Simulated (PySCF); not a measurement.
# TiH2SClOF (SMILES [OH][Ti]([F])([SH])[Cl]): CAM-B3LYP/STO-3G

What is the vertical ionisation energy of TiH2SClOF at CAM-B3LYP/STO-3G? The job is set up through a Python script.

The results are computed with PySCF 2.14.0.

## (1) The structure to begin with

TiH2SClOF: 7 atoms, total charge 0, spin state singlet. SMILES: `[OH][Ti]([F])([SH])[Cl]`. Geometry: relaxed at PBE0-D4/def2-TZVP. This is one conformer, not always the lowest.

Bond lengths: O1–Ti2 1.756 Å, Ti2–F3 1.744 Å, Ti2–S4 2.281 Å, Ti2–Cl5 2.196 Å, O1–H6 0.958 Å, S4–H7 1.346 Å. Angles: O1–Ti2–F3 113.0°, O1–Ti2–S4 107.8°, O1–Ti2–Cl5 109.8°, F3–Ti2–S4 107.4°, F3–Ti2–Cl5 108.7°, S4–Ti2–Cl5 110.2°, Ti2–O1–H6 145.0°, Ti2–S4–H7 91.3°.

## (2) The energy at CAM-B3LYP/STO-3G

calc.py reads:

```python
from pyscf import gto, dft

mol = gto.Mole()
mol.atom = [
    ('O', (-1.058500, -0.829100, -0.478300)),
    ('Ti', (0.497900, -0.058400, -0.217800)),
    ('F', (1.790100, -1.202100, 0.033700)),
    ('S', (0.337000, 1.214500, 1.668400)),
    ('Cl', (1.000900, 1.203500, -1.943300)),
    ('H', (-1.502100, -1.655700, -0.670400)),
    ('H', (-1.004300, 1.259100, 1.562000)),
]
mol.basis = 'sto-3g'
mol.verbose = 3
mol.max_memory = 1860
mol.spin = 0
mol.build()

mf = dft.RKS(mol)
mf.xc = 'cam-b3lyp'
mf.conv_tol = 1e-10
mf.grids.level = 4
mf.kernel()
if not mf.converged:
    mf = mf.newton().run(mf.mo_coeff, mf.mo_occ)

energy = mf.e_tot
print(f'total energy: {energy:.8f} hartree')
```

Started as:

```console
$ OMP_NUM_THREADS=1 python calc.py
```

Log:

```text
converged SCF energy = -1863.7483106581
total energy: -1863.74831066 hartree
```

Run time: 14 s. Hardware: 1 thread of Arm Neoverse V1, shared host; peak memory 0.31 GiB.

## (3) The doublet cation at the same level

input.xyz reads:

```xyz
7
ClFH2OSTi
O     -1.058500    -0.829100    -0.478300
Ti     0.497900    -0.058400    -0.217800
F      1.790100    -1.202100     0.033700
S      0.337000     1.214500     1.668400
Cl     1.000900     1.203500    -1.943300
H     -1.502100    -1.655700    -0.670400
H     -1.004300     1.259100     1.562000
```

run.py reads:

```python
from pyscf import gto, dft

mol = gto.M(
    atom='input.xyz',
    charge=1,
    max_memory=1860,
    spin=1,
    basis='sto-3g',
    verbose=4,
)

myscf = dft.UKS(mol, xc='cam-b3lyp')
myscf.conv_tol = 1e-10
myscf.grids.level = 4
myscf.kernel()
if not myscf.converged:
    myscf = myscf.newton().run(myscf.mo_coeff, myscf.mo_occ)

e_final = myscf.e_tot
print('E(%s) = %.9f' % ('CAM-B3LYP', e_final))
```

Started as:

```console
$ OMP_NUM_THREADS=1 python run.py
```

Log:

```text
PySCF version 2.14.0

[INPUT] num. atoms = 7
[INPUT] num. electrons = 73
[INPUT] charge = 1
[INPUT] spin (= nelec alpha-beta = 2S) = 1
[INPUT] symmetry False subgroup None
[INPUT] Mole.unit = angstrom
[INPUT] Symbol           X                Y                Z      unit          X                Y                Z       unit  Magmom
[INPUT]  1 O     -1.058500000000  -0.829100000000  -0.478300000000 AA   -2.000275102852  -1.566771929877  -0.903856005379 Bohr   0.0
[INPUT]  2 Ti     0.497900000000  -0.058400000000  -0.217800000000 AA    0.940894637421  -0.110360005675  -0.411582349930 Bohr   0.0
[INPUT]  3 F      1.790100000000  -1.202100000000   0.033700000000 AA    3.382798735584  -2.271639774340   0.063683770398 Bohr   0.0
[INPUT]  4 S      0.337000000000   1.214500000000   1.668400000000 AA    0.636837703978   2.295072378284   3.152819066224 Bohr   0.0
[INPUT]  5 Cl     1.000900000000   1.203500000000  -1.943300000000 AA    1.891426878077   2.274285390914  -3.672304777867 Bohr   0.0
[INPUT]  6 H     -1.502100000000  -1.655700000000  -0.670400000000 AA   -2.838557611709  -3.128819544442  -1.266872393908 Bohr   0.0
[INPUT]  7 H     -1.004300000000   1.259100000000   1.562000000000 AA   -1.897851946901   2.379354163440   2.951752206571 Bohr   0.0

[... 41 lines left out ...]
WARN: HOMO -0.411849752852322 >= LUMO -0.41184975285232
[... 70 lines left out ...]
converged SCF energy = -1863.48560965185  <S^2> = 0.75396242  2S+1 = 2.0039585
E(CAM-B3LYP) = -1863.485609652
```

It took 30 s on 1 thread of Arm Neoverse V1, shared host; peak memory 0.32 GiB.

## (4) Summary of results

At CAM-B3LYP/STO-3G:

```
                                          quantity           value
                   singlet TiH2SClOF: total energy  -1863.74831 Eh
                  singlet TiH2SClOF: dipole moment          4.08 D
                    singlet TiH2SClOF: HOMO energy        -5.57 eV
                    singlet TiH2SClOF: LUMO energy         4.43 eV
                  singlet TiH2SClOF: HOMO–LUMO gap        10.00 eV
                      doublet cation: total energy  -1863.48561 Eh
doublet cation: HOMO energy (highest over α and β)       -13.27 eV
 doublet cation: LUMO energy (lowest over α and β)        -8.75 eV
                              doublet cation: ⟨S²⟩           0.754
vertical ionisation energy (to the doublet cation)        7.148 eV
```

Removing an electron at fixed nuclei costs 7.15 eV (165 kcal/mol). −ε(HOMO) before ionisation, 5.57 eV, is 1.57 eV below this ionisation energy. In a minimal basis such a difference can be off by several eV, whatever the method.
